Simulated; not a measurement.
# GaAgC4N4: what a guessed cell relaxes into, part 2 of 4

Aim: relax a trial structure of GaAgC4N4 and see where it ends.

DFT PBE, scalar-relativistic, plane waves, PAW.

## Step 4: Rough relaxation on the coarse mesh

Input file input.yaml:

```yaml
crystal:
  lattice:
    - [3.65751793, -3.66069181, 0.0]
    - [3.65751793, 3.66069181, 0.0]
    - [0.0, 0.0, 7.32138361]
  atoms:
    - { symbol: Ga, position: [0.5, 0.5, 0.5] }
    - { symbol: Ag, position: [0.0, 0.0, 0.0] }
    - { symbol: C, position: [0.19528685, 0.80471315, 0.80471315] }
    - { symbol: C, position: [0.80471315, 0.19528685, 0.19528685] }
    - { symbol: C, position: [0.19528685, 0.80471315, 0.19528685] }
    - { symbol: C, position: [0.80471315, 0.19528685, 0.80471315] }
    - { symbol: "N", position: [0.30828665, 0.69171335, 0.69171335] }
    - { symbol: "N", position: [0.69171335, 0.30828665, 0.30828665] }
    - { symbol: "N", position: [0.30828665, 0.69171335, 0.30828665] }
    - { symbol: "N", position: [0.69171335, 0.30828665, 0.69171335] }
basis:
  ecutwfc: 420
kpoints:
  mp_grid: { grid: [4, 4, 4] }
hamiltonian:
  xc: pbe
scf:
  occupations: { method: gaussian, width: 0.1 }
  lower_state_search: "off"
output:
  forces: true
  stress: true
  eigenvalues: true
relax:
  adjacent_minimum: "off"
  f_tol: 0.04
  max_steps: 70
  cell: { stress_tol: 0.4 }
```

Command:

```bash
> dft run input.yaml --threads 1 --pin off --max-ram 2560MiB --backend cpu --events-out ev --progress --plain --runs-dir out
```

The log of the run:

```text
Warning: RAYON_NUM_THREADS=1 ignored (pool sized by the plan → 1); use --threads N
Engine: dft, x86_64-unknown-linux-gnu
Pseudopotentials: kind: paw
Pseudopotential: Ga, paw, valence charge 13, recommended cutoff 420 eV (normal), Ga.paw
Pseudopotential: Ag, paw, valence charge 19, recommended cutoff 420 eV (normal), Ag.paw
Pseudopotential: C, paw, valence charge 4, recommended cutoff 420 eV (normal), C.paw
Pseudopotential: N, paw, valence charge 5, recommended cutoff 420 eV (normal), N.paw
Functional definition: PBE
  parameter kappa = 0.804
  parameter beta = 0.06672455060314922
  exchange = pbe_x(kappa = kappa, mu = beta*pi^2/3)
  correlation = pbe_c(beta = beta)
Crystal: 10 atoms, lattice volume = 196.053 Å³
Basis set: ecut = 420 eV, 3841 PW (Γ), exchange–correlation on 72×72×100 points (8 copies of the dense FFT grid, shifted against one another)
Bands: 44, of which v1, the nominal top of the filled ones, is band 34 counted from 1 (33 counted from 0)
Symmetry: 8 space group operations
Space group: Cmmm (ITA 65), of the structure as read, at distance tolerance 5.8e-5 Å
k-points: 21 of 64
Non-local potential: Ga, projectors of the file, l = 0: 2, l = 1: 2, l = 2: 3, l = 3: 1
Non-local potential: Ag, projectors of the file, l = 0: 3, l = 1: 2, l = 2: 2, l = 3: 1
Non-local potential: C, projectors of the file, l = 0: 2, l = 1: 2, l = 2: 1
Non-local potential: N, projectors of the file, l = 0: 2, l = 1: 2, l = 2: 1
PAW form: soft (Blöchl's): semilocal exchange-correlation on the pseudo side does not see the compensation charge
PAW one-centre angular grid: Ga, 590 points (default); XC on 64 Gauss nodes
PAW one-centre angular grid: Ag, 590 points (default); XC on 64 Gauss nodes
PAW one-centre angular grid: C, 110 points (default); XC on 64 Gauss nodes
PAW one-centre angular grid: N, 110 points (default); XC on 64 Gauss nodes
Initial density: superposition of atomic densities (neutral atoms: chi_scale 0, normalization atom), corrected by the library's trained network
Initial wavefunctions: pseudopotential atomic-orbital guess
Functional: x = pbe(κ = 0.804, μ = 0.2195149727645171), c = pbe(β = 0.06672455060314922)
SCF iter   1: F=—  HF=-13905.475759 eV  |F-HF|=—  |Δ(HF+E_count)|=         —  Δρ=1.76e-2  dr2=8.16e-1  ethr=1.77e-3  ⟨swp⟩=6.3  Hψ=3994  notcnv=0
preconditioner: auto → LDOS  [metal: Δε(μ)=0.031 eV  Ē_g=12.449 eV  σ=0.100 eV  W_gap=0.18  n_scr=36 (ndim 8)  ℏωp=20.5 eV  f_vac=0.283  D(μ)=6.02/eV (n_scr^D=36)  β→1.0]
SCF iter   2: F=—  HF=-13905.378733 eV  |F-HF|=—  |Δ(HF+E_count)|=   9.70e-2  Δρ=8.44e-3  dr2=1.22e-1  ethr=1.20e-3  ⟨swp⟩=2.0  Hψ=1249  notcnv=0  defer=43
SCF iter   3: F=—  HF=-13905.396740 eV  |F-HF|=—  |Δ(HF+E_count)|=   1.80e-2  Δρ=6.39e-3  dr2=8.83e-2  ethr=1.79e-4  ⟨swp⟩=2.0  Hψ=1654  notcnv=0  defer=43
SCF iter   4: F=—  HF=-13905.391445 eV  |F-HF|=—  |Δ(HF+E_count)|=   5.29e-3  Δρ=3.17e-3  dr2=2.21e-2  ethr=1.30e-4  ⟨swp⟩=2.2  Hψ=1142  notcnv=0  defer=43
SCF iter   5: F=—  HF=-13905.391767 eV  |F-HF|=—  |Δ(HF+E_count)|=   3.21e-4  Δρ=1.32e-3  dr2=3.81e-3  ethr=3.24e-5  ⟨swp⟩=2.2  Hψ=1341  notcnv=0  defer=43
SCF iter   6: F=—  HF=-13905.391524 eV  |F-HF|=—  |Δ(HF+E_count)|=   2.43e-4  Δρ=6.96e-4  dr2=7.94e-4  ethr=5.60e-6  ⟨swp⟩=2.0  Hψ=1438  notcnv=0  defer=43
SCF iter   7: F=—  HF=-13905.391075 eV  |F-HF|=—  |Δ(HF+E_count)|=   4.49e-4  Δρ=1.62e-4  dr2=3.92e-5  ethr=1.17e-6  ⟨swp⟩=2.0  Hψ=1446  notcnv=0  defer=43
SCF iter   8: F=—  HF=-13905.391221 eV  |F-HF|=—  |Δ(HF+E_count)|=   1.47e-4  Δρ=5.57e-5  dr2=1.21e-5  ethr=5.76e-8  ⟨swp⟩=2.0  Hψ=1468  notcnv=0  defer=43
SCF iter   9: F=—  HF=-13905.391224 eV  |F-HF|=—  |Δ(HF+E_count)|=   2.49e-6  Δρ=2.50e-5  dr2=3.16e-6  ethr=1.79e-8  ⟨swp⟩=2.0  Hψ=1202  notcnv=0  defer=43
SCF iter  10: F=—  HF=-13905.391224 eV  |F-HF|=—  |Δ(HF+E_count)|=   3.33e-7  Δρ=1.23e-5  dr2=5.97e-7  ethr=4.65e-9  ⟨swp⟩=2.1  Hψ=1072  notcnv=0  defer=43
SCF iter  11: F=-13905.391224 eV  HF=-13905.391224 eV  |F-HF|=9.24e-9  |Δ(HF+E_count)|=   2.98e-8  Δρ=2.71e-6  dr2=2.39e-8  ethr=1.47e-10  ⟨swp⟩=8.5  Hψ=4198  notcnv=0
SCF 1 converged in 11 iterations: F = -13905.391224 eV  dr2 = 2.39e-8
relax step   1: F+E_penalty+E_count = -13905.39122416 eV  Δ(F+E_penalty+E_count) = +0.000e0 eV  max|allowed force component| = 8.740e-1 eV/Å  Δτ_max = 0.0000 Å  P = +4.439 GPa  Ω = 196.053 Å³  (11 SCF iters, dr2 threshold 1.00e-7 eV, accepted)
Crystal: 10 atoms, lattice volume = 206.725 Å³
Basis set: ecut = 420 eV, 4065 PW (Γ), exchange–correlation on 72×72×100 points (8 copies of the dense FFT grid, shifted against one another)
Initial density: handed on by an earlier stage of this run
Initial wavefunctions: those handed on with the density
iter 1 solved again at ethr=2.36e-3 eV; its pass at ethr=3.10e-3 eV (dr2=1.60e0 eV) is discarded
SCF iter   1: F=—  HF=-13906.338786 eV  |F-HF|=—  |Δ(HF+E_count)|=         —  Δρ=2.90e-2  dr2=1.63e0  ethr=2.36e-3  ⟨swp⟩=1.0  Hψ=4158  notcnv=0
preconditioner: auto → Resta (q_TF=auto, 2.267 Å⁻¹)  ε∞=3.7  [insulator: Δε(μ)=0.100 eV  Ē_g=12.286 eV  σ=0.100 eV  W_gap=0.52  n_scr=36 (ndim 8)  ℏωp=20.0 eV  f_vac=0.315  D(μ)=0.73/eV (n_scr^D=0)  ε∞_Penn≈3.7]
SCF iter   2: F=—  HF=-13906.189259 eV  |F-HF|=—  |Δ(HF+E_count)|=   1.50e-1  Δρ=2.58e-2  dr2=1.95e0  ethr=2.36e-3  ⟨swp⟩=2.9  Hψ=2129  notcnv=0
preconditioner: auto → LDOS  [metal: Δε(μ)=0.045 eV  Ē_g=12.189 eV  σ=0.100 eV  W_gap=0.24  n_scr=36 (ndim 8)  ℏωp=20.0 eV  f_vac=0.315  D(μ)=6.63/eV (n_scr^D=48)  β→1.0]
SCF iter   3: F=—  HF=-13906.047531 eV  |F-HF|=—  |Δ(HF+E_count)|=   1.42e-1  Δρ=9.20e-3  dr2=2.51e-1  ethr=2.36e-3  ⟨swp⟩=2.0  Hψ=1265  notcnv=0  defer=14
SCF iter   4: F=—  HF=-13906.027256 eV  |F-HF|=—  |Δ(HF+E_count)|=   2.03e-2  Δρ=2.63e-3  dr2=1.30e-2  ethr=3.69e-4  ⟨swp⟩=1.1  Hψ=890  notcnv=0  defer=22
SCF iter   5: F=—  HF=-13906.025670 eV  |F-HF|=—  |Δ(HF+E_count)|=   1.59e-3  Δρ=1.36e-3  dr2=4.41e-3  ethr=1.92e-5  ⟨swp⟩=2.0  Hψ=1452  notcnv=0  defer=22
SCF iter   6: F=—  HF=-13906.025476 eV  |F-HF|=—  |Δ(HF+E_count)|=   1.95e-4  Δρ=6.36e-4  dr2=1.65e-3  ethr=6.49e-6  ⟨swp⟩=1.8  Hψ=934  notcnv=0  defer=22
SCF iter   7: F=—  HF=-13906.025488 eV  |F-HF|=—  |Δ(HF+E_count)|=   1.23e-5  Δρ=7.33e-4  dr2=2.36e-3  ethr=2.43e-6  ⟨swp⟩=1.0  Hψ=924  notcnv=0  defer=22
SCF iter   8: F=—  HF=-13906.025321 eV  |F-HF|=—  |Δ(HF+E_count)|=   1.67e-4  Δρ=2.38e-4  dr2=2.32e-4  ethr=2.43e-6  ⟨swp⟩=1.3  Hψ=921  notcnv=0  defer=22
SCF iter   9: F=—  HF=-13906.025306 eV  |F-HF|=—  |Δ(HF+E_count)|=   1.54e-5  Δρ=6.16e-5  dr2=7.44e-6  ethr=3.41e-7  ⟨swp⟩=2.0  Hψ=1065  notcnv=0  defer=20
SCF iter  10: F=-13906.025305 eV  HF=-13906.025306 eV  |F-HF|=5.78e-7  |Δ(HF+E_count)|=   3.76e-7  Δρ=1.86e-5  dr2=9.32e-7  ethr=1.47e-9  ⟨swp⟩=7.7  Hψ=4508  notcnv=0
SCF 2 converged in 10 iterations: F = -13906.025305 eV  dr2 = 9.32e-7
relax step   2: F+E_penalty+E_count = -13906.02530536 eV  Δ(F+E_penalty+E_count) = -6.341e-1 eV  max|allowed force component| = 9.062e-1 eV/Å  Δτ_max = 0.0624 Å  P = +2.787 GPa  Ω = 206.725 Å³  energy of the carried Pulay correction = -2.029e-2 eV  (10 SCF iters, dr2 threshold 1.00e-6 eV, accepted)
Crystal: 10 atoms, lattice volume = 225.491 Å³
Basis set: ecut = 420 eV, 4351 PW (Γ), exchange–correlation on 72×72×100 points (8 copies of the dense FFT grid, shifted against one another)
SCF iter   1: F=—  HF=-13906.694269 eV  |F-HF|=—  |Δ(HF+E_count)|=         —  Δρ=4.60e-2  dr2=2.21e0  ethr=3.10e-3  ⟨swp⟩=7.2  Hψ=4512  notcnv=0
preconditioner: auto → Resta (q_TF=auto, 2.234 Å⁻¹)  ε∞=3.4  [insulator: Δε(μ)=1.634 eV  Ē_g=12.458 eV  σ=0.100 eV  W_gap=1.00  n_scr=36 (ndim 8)  ℏωp=19.2 eV  f_vac=0.333  D(μ)=0.00/eV (n_scr^D=0)  ε∞_Penn≈3.4]
SCF iter   2: F=—  HF=-13906.238343 eV  |F-HF|=—  |Δ(HF+E_count)|=   4.56e-1  Δρ=2.03e-2  dr2=4.44e-1  ethr=3.10e-3  ⟨swp⟩=2.1  Hψ=1842  notcnv=0  defer=93
SCF iter   3: F=—  HF=-13906.185141 eV  |F-HF|=—  |Δ(HF+E_count)|=   5.32e-2  Δρ=1.06e-2  dr2=9.54e-2  ethr=6.53e-4  ⟨swp⟩=2.1  Hψ=1236  notcnv=0  defer=89
SCF iter   4: F=—  HF=-13906.178024 eV  |F-HF|=—  |Δ(HF+E_count)|=   7.12e-3  Δρ=2.33e-3  dr2=1.35e-2  ethr=1.40e-4  ⟨swp⟩=2.0  Hψ=1564  notcnv=0  defer=89
SCF iter   5: F=—  HF=-13906.176455 eV  |F-HF|=—  |Δ(HF+E_count)|=   1.57e-3  Δρ=7.43e-4  dr2=1.47e-3  ethr=1.98e-5  ⟨swp⟩=2.0  Hψ=1152  notcnv=0  defer=89
SCF iter   6: F=—  HF=-13906.176727 eV  |F-HF|=—  |Δ(HF+E_count)|=   2.73e-4  Δρ=1.63e-4  dr2=1.24e-4  ethr=2.16e-6  ⟨swp⟩=2.0  Hψ=1255  notcnv=0  defer=89
SCF iter   7: F=—  HF=-13906.176684 eV  |F-HF|=—  |Δ(HF+E_count)|=   4.35e-5  Δρ=6.33e-5  dr2=1.24e-5  ethr=1.82e-7  ⟨swp⟩=2.0  Hψ=1397  notcnv=0  defer=89
SCF iter   8: F=—  HF=-13906.176691 eV  |F-HF|=—  |Δ(HF+E_count)|=   7.18e-6  Δρ=4.99e-5  dr2=4.16e-6  ethr=1.82e-8  ⟨swp⟩=3.0  Hψ=1599  notcnv=0  defer=89
SCF iter   9: F=-13906.176688 eV  HF=-13906.176688 eV  |F-HF|=1.03e-7  |Δ(HF+E_count)|=   3.34e-6  Δρ=8.37e-6  dr2=2.12e-7  ethr=1.47e-9  ⟨swp⟩=10.6  Hψ=5181  notcnv=0
SCF 3 converged in 9 iterations: F = -13906.176688 eV  dr2 = 2.12e-7
relax step   3: F+E_penalty+E_count = -13906.17668772 eV  Δ(F+E_penalty+E_count) = -1.514e-1 eV  max|allowed force component| = 3.835e0 eV/Å  Δτ_max = 0.1903 Å  P = +3.956 GPa  Ω = 225.491 Å³  energy of the carried Pulay correction = -5.347e-2 eV  (9 SCF iters, dr2 threshold 1.00e-6 eV, accepted)
[... 14 lines left out ...]
relax step   4: F+E_penalty+E_count = -13906.63894301 eV  Δ(F+E_penalty+E_count) = -4.623e-1 eV  max|allowed force component| = 3.111e-1 eV/Å  Δτ_max = 0.0362 Å  P = -0.240 GPa  Ω = 224.634 Å³  energy of the carried Pulay correction = -5.202e-2 eV  (8 SCF iters, dr2 threshold 1.00e-6 eV, accepted)
[... 11 lines left out ...]
relax step   5: F+E_penalty+E_count = -13906.64770348 eV  Δ(F+E_penalty+E_count) = -8.760e-3 eV  max|allowed force component| = 4.425e-2 eV/Å  Δτ_max = 0.0128 Å  P = -0.129 GPa  Ω = 222.997 Å³  energy of the carried Pulay correction = -4.923e-2 eV  (6 SCF iters, dr2 threshold 1.00e-6 eV, accepted)
[... 11 lines left out ...]
relax step   6: F+E_penalty+E_count = -13906.64869812 eV  Δ(F+E_penalty+E_count) = -9.946e-4 eV  max|allowed force component| = 2.933e-3 eV/Å  Δτ_max = 0.0022 Å  P = +0.003 GPa  Ω = 222.597 Å³  energy of the carried Pulay correction = -4.855e-2 eV  (6 SCF iters, dr2 threshold 1.22e-7 eV, accepted)
[... 12 lines left out ...]
relax step   7: F+E_penalty+E_count = -13906.73874793 eV  Δ(F+E_penalty+E_count) = -9.005e-2 eV  max|allowed force component| = 1.055e-2 eV/Å  Δτ_max = 0.0000 Å  P = +0.523 GPa  Ω = 222.597 Å³  stress off target by 6.11e-1 GPa  SCF on the basis re-selected at this cell (its energy is not comparable with the rows above)  (7 SCF iters)
[... 13 lines left out ...]
relax step   8: F+E_penalty+E_count = -13906.73889137 eV  Δ(F+E_penalty+E_count) = -1.434e-4 eV  max|allowed force component| = 4.263e-2 eV/Å  Δτ_max = 0.0051 Å  P = +0.071 GPa  Ω = 227.827 Å³  energy of the carried Pulay correction = -9.717e-3 eV  (7 SCF iters, dr2 threshold 9.33e-7 eV, accepted)
[... 12 lines left out ...]
relax step   9: F+E_penalty+E_count = -13906.73228957 eV  Δ(F+E_penalty+E_count) = +6.602e-3 eV  max|allowed force component| = 2.513e-2 eV/Å  Δτ_max = 0.0025 Å  P = -0.087 GPa  Ω = 232.546 Å³  energy of the carried Pulay correction = -1.966e-2 eV  (7 SCF iters, dr2 threshold 1.14e-7 eV, accepted)
Basis set: ecut = 420 eV, 4517 PW (Γ), exchange–correlation on 80×80×108 points (8 copies of the dense FFT grid, shifted against one another)
iter 1 solved again at ethr=1.25e-7 eV; its pass at ethr=3.10e-3 eV (dr2=8.47e-5 eV) is discarded
SCF iter   1: F=—  HF=-13906.748817 eV  |F-HF|=—  |Δ(HF+E_count)|=         —  Δρ=3.31e-4  dr2=2.40e-5  ethr=1.25e-7  ⟨swp⟩=3.0  Hψ=6360  notcnv=0
preconditioner: auto → Resta (q_TF=auto, 2.223 Å⁻¹)  ε∞=3.5  [insulator: Δε(μ)=0.702 eV  Ē_g=12.028 eV  σ=0.100 eV  W_gap=1.00  n_scr=36 (ndim 8)  ℏωp=18.9 eV  f_vac=0.352  D(μ)=0.00/eV (n_scr^D=0)  ε∞_Penn≈3.5]
SCF iter   2: F=—  HF=-13906.752916 eV  |F-HF|=—  |Δ(HF+E_count)|=   4.10e-3  Δρ=1.68e-4  dr2=6.16e-6  ethr=3.52e-8  ⟨swp⟩=2.5  Hψ=1656  notcnv=0
SCF iter   3: F=—  HF=-13906.754860 eV  |F-HF|=—  |Δ(HF+E_count)|=   1.94e-3  Δρ=4.02e-5  dr2=1.94e-6  ethr=9.05e-9  ⟨swp⟩=3.0  Hψ=1708  notcnv=0
SCF iter   4: F=—  HF=-13906.754951 eV  |F-HF|=—  |Δ(HF+E_count)|=   9.05e-5  Δρ=1.22e-5  dr2=2.08e-7  ethr=2.86e-9  ⟨swp⟩=2.0  Hψ=1472  notcnv=0
SCF iter   5: F=—  HF=-13906.754956 eV  |F-HF|=—  |Δ(HF+E_count)|=   5.52e-6  Δρ=5.56e-6  dr2=8.36e-8  ethr=3.06e-10  ⟨swp⟩=2.0  Hψ=1539  notcnv=0
SCF iter   6: F=—  HF=-13906.754957 eV  |F-HF|=—  |Δ(HF+E_count)|=   3.11e-7  Δρ=1.34e-6  dr2=1.11e-8  ethr=1.23e-10  ⟨swp⟩=2.0  Hψ=1451  notcnv=0
SCF iter   7: F=-13906.754957 eV  HF=-13906.754957 eV  |F-HF|=2.06e-10  |Δ(HF+E_count)|=   5.96e-9  Δρ=8.25e-7  dr2=4.57e-9  ethr=9.41e-12  ⟨swp⟩=5.8  Hψ=3100  notcnv=0
SCF 10 converged in 7 iterations: F = -13906.754957 eV  dr2 = 4.57e-9
relax step  10: F+E_penalty+E_count = -13906.75495657 eV  Δ(F+E_penalty+E_count) = -2.267e-2 eV  max|allowed force component| = 2.686e-2 eV/Å  Δτ_max = 0.0000 Å  P = -0.044 GPa  Ω = 232.546 Å³  stress off target by 1.82e-1 GPa  SCF on the basis re-selected at this cell (its energy is not comparable with the rows above)  (7 SCF iters)
basis re-selected at this cell: Δ(F+E_penalty+E_count) = -2.267e-2 eV, ΔP = +0.042 GPa vs the last step (what re-selecting the basis moved, of the pressure what is left beyond the Pulay correction that the steps carried, after the strain that the cell walked since its last selection, with what the two solves' SCF thresholds leave and, on support functions, any second-order correction that the steps lacked; it is no measure of the basis error at this ecutwfc). The dense FFT grid was sized anew with the basis: this SCF ran on 40×40×54 points, the steps before it on 36×36×54, so part of this shift can come from that change (see relax.cell in the input reference). This SCF's stress stands 1.82e-1 GPa from its target on what of the cell is left free (relax.cell.stress_tol is 4.00e-1 GPa) and its largest allowed force component is 2.69e-2 eV/Å (relax.f_tol is 4.00e-2 eV/Å): within both
SCF converged after 7 iterations
Free energy (F): -13906.754957 eV
Harris-Foulkes:  -13906.754957 eV  (|F-HF|=2.06e-10)
Internal energy: -13906.754957 eV  (E = F + TS)
E sigma→0 (E₀):  -13906.754957 eV
Fermi energy:    1.920109 eV
--- Per-component energies (eV) ---
  E_band       = -920.207195
  E_kinetic    = 1489.568948
  E_local      = -9565.510556  (includes V_loc(G=0)·N_el)
  E_nonlocal   = 817.092573
  E_hartree    = 4044.696113
  E_xc         = -667.021650
  E_vxc        = -809.438113  (∫ρ·V_xc dr)
  E_paw        = -6806.339968  (= ΣΔE_a)
  E_vpaw       = -941.309721  (= ΣTr[D̂ρ^β])
  E_aug_tail   = 0.000651  (compensation charges beyond the density's cutoff)
  E_ewald      = -3219.241067
  E_smearing   = -0.000000  (= −TS)
  E_closure    = 0.000000  (closes the sum)
  Σ components = -13906.754957   (vs F -13906.754957, Δ=0.00e0)
--- Forces (eV/Å), atoms counted from 1 ---
  atom   1  Ga     0.00000000     0.00000000     0.00000000
  atom   2  Ag     0.00000000     0.00000000     0.00000000
  atom   3  C     -0.00000000    -0.02088141    -0.02686027
  atom   4  C      0.00000000     0.02088141     0.02686027
  atom   5  C     -0.00000000    -0.02088141     0.02686027
  atom   6  C      0.00000000     0.02088141    -0.02686027
  atom   7  N      0.00000000     0.01850416     0.02519931
  atom   8  N      0.00000000    -0.01850416    -0.02519931
  atom   9  N      0.00000000     0.01850416    -0.02519931
  atom  10  N      0.00000000    -0.01850416     0.02519931
  max |Σ_I F_I| component: 6.94e-18 eV/Å
--- Stress (GPa, compression-positive) ---
        0.181633       0.000000       0.000000
        0.000000      -0.154918       0.000000
        0.000000       0.000000      -0.158989
  P = ⅓ Tr σ = -0.0441 GPa (-0.441 kbar)
--- Band table (eV; the first three rows and the last of 21) ---
  k-point 0: bands = ["-88.9334", "-52.5636", "-52.3828", "-52.3806", "-17.3494", "-17.0495", "-17.0245", "-16.9948", "-15.2500", "-15.1171", "-15.1151", "-14.9836", "-14.8462", "-9.5488", "-7.3556", "-7.3278", "-5.1002", "-4.3850", "-3.7657", "-3.4190", "-3.3406", "-3.1104", "-3.0326", "-2.8941", "-2.8888", "-2.8804", "-2.6027", "-2.4192", "-2.3328", "-1.3469", "-1.3429", "-1.3383", "-1.0898", "1.5699", "2.2791", "3.5926", "4.2766", "4.9117", "5.0543", "5.1788", "5.3642", "5.6553", "5.9697", "6.2679"]
  k-point 1: bands = ["-88.9334", "-52.5636", "-52.3828", "-52.3806", "-17.3460", "-17.0517", "-17.0288", "-16.9922", "-15.2495", "-15.1171", "-15.1151", "-14.9844", "-14.8462", "-9.5356", "-7.3680", "-7.3497", "-5.0592", "-4.2863", "-3.7128", "-3.3836", "-3.3559", "-3.3441", "-3.1553", "-2.9755", "-2.8769", "-2.8144", "-2.7103", "-2.4524", "-2.0555", "-1.3704", "-1.3315", "-1.2921", "-1.0729", "1.5073", "2.4105", "3.7150", "4.3459", "4.5516", "4.9969", "5.0075", "5.5406", "5.5546", "6.1255", "6.6213"]
  k-point 2: bands = ["-88.9334", "-52.5636", "-52.3828", "-52.3806", "-17.3426", "-17.0538", "-17.0331", "-16.9899", "-15.2490", "-15.1171", "-15.1151", "-14.9850", "-14.8462", "-9.5222", "-7.4074", "-7.3437", "-5.0118", "-4.1784", "-3.6398", "-3.5702", "-3.3476", "-3.3236", "-3.2251", "-3.0929", "-2.8650", "-2.8202", "-2.7429", "-2.5241", "-1.8433", "-1.3937", "-1.3202", "-1.2534", "-1.0540", "1.4417", "2.5739", "3.8473", "4.1664", "4.5126", "4.7394", "5.1493", "5.3593", "6.0343", "6.0623", "6.3542"]
  k-point 20: bands = ["-88.9334", "-52.5636", "-52.3828", "-52.3807", "-17.3076", "-17.0820", "-17.0247", "-16.9984", "-15.2450", "-15.1162", "-15.1154", "-14.9891", "-14.8461", "-9.5250", "-7.4321", "-7.3699", "-5.0408", "-4.0039", "-3.9386", "-3.6551", "-3.6146", "-3.4141", "-3.1186", "-2.8160", "-2.7592", "-2.7492", "-2.6395", "-2.5861", "-1.9521", "-1.3677", "-1.2945", "-1.2347", "-0.9520", "1.3252", "2.7276", "3.6519", "3.8906", "4.7640", "4.9800", "5.4831", "5.8611", "5.8795", "5.9690", "6.1689"]
--- Relaxed structure (8 steps of the walk, 8 accepted, 2 SCFs on fresh bases) ---
  F+E_penalty+E_count = -13906.75495657 eV   max|allowed force component| = 2.686e-2 eV/Å   (the final SCF, on the basis selected at the relaxed cell)
  cell:  # Å, volume = 232.5461 Å³
    - [3.863075270601431, -3.8816682160440634, 0.0]
    - [3.863075270601431, 3.8816682160440634, 0.0]
    - [0.0, 0.0, 7.754028551363755]
  atoms:
    - { symbol: Ga, position: [0.5, 0.5, 0.5] }
    - { symbol: Ag, position: [1.0366094171962666e-20, -1.0366094171962778e-20, -1.4808705980173395e-20] }
    - { symbol: C, position: [0.21600675883510267, 0.7839932411648973, 0.7840285913171153] }
    - { symbol: C, position: [0.7839932411648973, 0.21600675883510267, 0.2159714086828849] }
    - { symbol: C, position: [0.21600675883510267, 0.7839932411648973, 0.2159714086828849] }
    - { symbol: C, position: [0.7839932411648973, 0.21600675883510267, 0.7840285913171153] }
    - { symbol: N, position: [0.3228547700750114, 0.6771452299249886, 0.6766364377477392] }
    - { symbol: N, position: [0.6771452299249886, 0.3228547700750114, 0.323363562252261] }
    - { symbol: N, position: [0.3228547700750114, 0.6771452299249886, 0.323363562252261] }
    - { symbol: N, position: [0.6771452299249886, 0.3228547700750114, 0.6766364377477392] }
```

Wall time 87 s (1 thread of Intel Xeon Platinum 8488C (Sapphire Rapids), shared host); peak memory 0.63 GiB.

Step by step:

```csv
step,energy from step 1 (eV/cell),largest force component (eV/Å),pressure (GPa),volume (Å³)
1,0.0000,0.8740,4.44,196.05
2,-0.6341,0.9062,2.79,206.73
3,-0.7855,3.8352,3.96,225.49
4,-1.2477,0.3111,-0.24,224.63
5,-1.2565,0.0442,-0.13,223.00
6,-1.2575,0.0029,0.00,222.60
7,-1.3475,0.0105,0.52,222.60
8,-1.3477,0.0426,0.07,227.83
9,-1.3411,0.0251,-0.09,232.55
10,-1.3637,0.0269,-0.04,232.55
```

Step 1 is the start. Steps 7, 10 each repeat the geometry before them on a plane-wave basis chosen anew, so the energy can jump there without any move. The walk judges its steps with a correction for the finite basis (Pulay term) that this column leaves out, so accepted steps can climb here and lower ones be refused.

Lengths and angles in the start's conventional setting:

|  | before | after | change |
| --- | --- | --- | --- |
| a (Å) | 7.315 | 7.726 | +5.6 % |
| b (Å) | 7.321 | 7.763 | +6.0 % |
| c (Å) | 7.321 | 7.754 | +5.9 % |
| volume (Å³/atom) | 19.61 | 23.25 | +18.6 % |
| shortest distance (Å) | 1.170 | 1.175 | +0.5 % |
| space group (0.01 Å) | Cmmm | Cmmm | same |

The end holds layers, chains or molecules that no bond joins, and this functional has no dispersion term, so the space between them comes out too large.

Forces and stress were held to the start's 8 operations: a distortion of lower symmetry was not tested.

[end of part 2 of 4]
